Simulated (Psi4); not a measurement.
# AlOF2 (SMILES [O][Al]([F])[F]): a first try and a second

Aim: the response to a field of AlOF2 at U-mPW1K/pcSseg-1 (sfX2C, Cholesky decomposition).

The results are computed with Psi4 1.11.

### 1 The molecule

The species is AlOF2 (4 atoms), meant as a doublet with charge 0. SMILES: `[O][Al]([F])[F]`. Geometry: relaxed at PBE0-D4/def2-TZVP.

Bond lengths: O1–Al2 1.725 Å, Al2–F3 1.631 Å, Al2–F4 1.631 Å. Angles: O1–Al2–F3 119.0°, O1–Al2–F4 119.0°, F3–Al2–F4 122.1°.

### 2 First attempt

Input file alf2o.xyz:

```xyz
4
AlF2O
O      0.682900    -0.910900     1.260000
Al    -0.000600     0.004300    -0.032400
F     -1.477200    -0.401600    -0.592500
F      0.850400     1.247900    -0.655300
```

Input file alf2o.py:

```python
import psi4

psi4.set_memory(1600000000)
psi4.set_num_threads(1)
psi4.set_output_file('psi4.out', False)

with open('alf2o.xyz') as f:
    atoms = ''.join(f.readlines()[2:])
m = psi4.geometry('0 3\n' + atoms + 'no_reorient\nno_com')

psi4.set_options({
    'basis': 'pcSseg-1',
    'reference': 'uks',
    'scf_type': 'cd',
    'relativistic': 'x2c',
})

result = psi4.properties("mpw1k", properties=['dipole_polarizabilities'], molecule=m)
print(f'total energy {result:.8f} hartree = {result * 27.211386:.5f} eV')
```

Started as:

```console
python alf2o.py
```

psi4.out:

```text
-----------------------------------------------------------------------
                               Psi4 1.11 release

    h
    h
    h

    -----------------------------------------------------------------------

    Memory:     1.5 GiB
    Threads:    1
                ecpint, einsums, f̶o̶r̶t̶e̶, gauxc, gcp, g̶d̶m̶a̶, geometric, g̶p̶u̶_̶d̶f̶c̶c̶,
                i̶n̶t̶e̶g̶r̶a̶t̶o̶r̶x̶x̶, i̶p̶i̶, libefp, m̶d̶i̶, m̶p̶2̶d̶, m̶r̶c̶c̶, ooo,
                o̶p̶e̶n̶f̶e̶r̶m̶i̶o̶n̶p̶s̶i̶4̶, pcmsolver, p̶s̶i̶4̶f̶o̶c̶k̶c̶i̶, p̶s̶i̶x̶a̶s̶,
                p̶y̶e̶i̶n̶s̶u̶m̶s̶, r̶e̶s̶p̶, s̶i̶m̶i̶n̶t̶, s̶n̶s̶m̶p̶2̶,
                v̶2̶r̶d̶m̶_̶c̶a̶s̶s̶c̶f̶
```

The script printed:

```text
Traceback (most recent call last):
  File "alf2o.py", line 9, in <module>
    m = psi4.geometry('0 3\n' + atoms + 'no_reorient\nno_com')
qcelemental.exceptions.ValidationError: Inconsistent or unspecified chg/mult: sys chg: None, frag chg: [0.0], sys mult: None, frag mult: [3]
```

It took 0.54 s on 1 thread of AMD EPYC 9R45 (Zen 5), shared host; peak memory 0.13 GiB.

### 3 What went wrong

The program refused the input.

The telling line is `qcelemental.exceptions.ValidationError: Inconsistent or unspecified chg/mult: sys chg: None, frag chg: [0.0], sys mult: None, frag mult: [3]`. What is wrong: the spin state typed doesn't suit the molecule. To mend it: multiplicity 2 in place of 3.

### 4 Second attempt

alf2o.xyz is that of step 2.

Input file calc.py:

```python
import psi4

psi4.set_memory(1600000000)
psi4.set_num_threads(1)
psi4.core.set_output_file('psi4.out', False)

with open('alf2o.xyz') as f:
    atoms = ''.join(f.readlines()[2:])
mol = psi4.geometry('0 2\n' + atoms + 'no_reorient\nno_com')

psi4.set_options({
    'basis': 'pcSseg-1',
    'reference': 'uks',
    'scf_type': 'cd',
    'e_convergence': 1e-07,
    'relativistic': 'x2c',
})

result = psi4.properties("mpw1k", properties=['dipole_polarizabilities'])
print('E =', round(result, 9))
```

Started as:

```console
python calc.py
```

psi4.out:

```text
[...]
  Running in c1 symmetry.
[...]
  Nuclear repulsion =  149.228779344674905
[...]
  Multiplicity = 2
[...]
  Nalpha       = 20
  Nbeta        = 19
[...]
    Number of basis functions: 75
[...]
    WARNING: The X2C and Dirac Hamiltonians have substatially different eigenvalues!
             This is probably caused by the recontraction of the basis set.
[...]
   @UKS iter   1:  -517.77908681067674   -1.04746e+00   9.46820e-03 DIIS/ADIIS
[...]
   @UKS iter   9:  -517.93594994821365   -1.22670e-08   2.66163e-07 DIIS
[...]
   @S^2 Observed:                7.529614057E-01
[...]
    Orbital Energies [Eh]
    ---------------------
    Alpha Occupied:
       1A    -56.940829     2A    -25.163512     3A    -25.163507
       4A    -19.631070     5A     -4.459709     6A     -2.929344
       7A     -2.926051     8A     -2.924639     9A     -1.316968
      10A     -1.309046    11A     -1.117144    12A     -0.582550
      13A     -0.550264    14A     -0.526072    15A     -0.521812
      16A     -0.518452    17A     -0.508148    18A     -0.492047
      19A     -0.477228    20A     -0.439048
    Alpha Virtual:
      21A     -0.029616    22A      0.012087    23A      0.094330
      24A      0.094605    25A      0.216750    26A      0.221515
[...]
  @UKS Final Energy:  -517.93594994821365
   => Energetics <=
    Nuclear Repulsion Energy =            149.2287793446749049
    One-Electron Energy =               -1017.9107583166326094
    Two-Electron Energy =                 379.0224897090819240
    DFT Exchange-Correlation Energy =     -28.2764606853378559
    Empirical Dispersion Energy =           0.0000000000000000
    VV10 Nonlocal Energy =                  0.0000000000000000
    Total Energy =                       -517.9359499482136471
[...]
 Multipole Moments:
 ------------------------------------------------------------------------------------
     Multipole            Electronic (a.u.)      Nuclear  (a.u.)        Total (a.u.)
 ------------------------------------------------------------------------------------
 L = 1.  Multiply by 2.5417464519 to convert [e a0] to [Debye]
 Dipole X            :          0.3259124           -0.3511111           -0.0251987
 Dipole Y            :         -0.6945271            0.7283004            0.0337733
 Dipole Z            :          2.9218884           -2.9695156           -0.0476273
 Magnitude           :                                                    0.0635922
[...]
```

The script printed:

```text
E = -517.935949948
```

It took 14 s on 1 thread of AMD EPYC 9R45 (Zen 5), shared host; peak memory 0.36 GiB.

### 5 What came out

At U-mPW1K/pcSseg-1 (sfX2C, Cholesky decomposition):

```
                          quantity          value
                      total energy  -517.93595 Eh
                     dipole moment         0.16 D
HOMO energy (highest over α and β)      -11.14 eV
 LUMO energy (lowest over α and β)       -3.71 eV
                              ⟨S²⟩          0.753
        mean static polarisability     16.0 bohr³
```
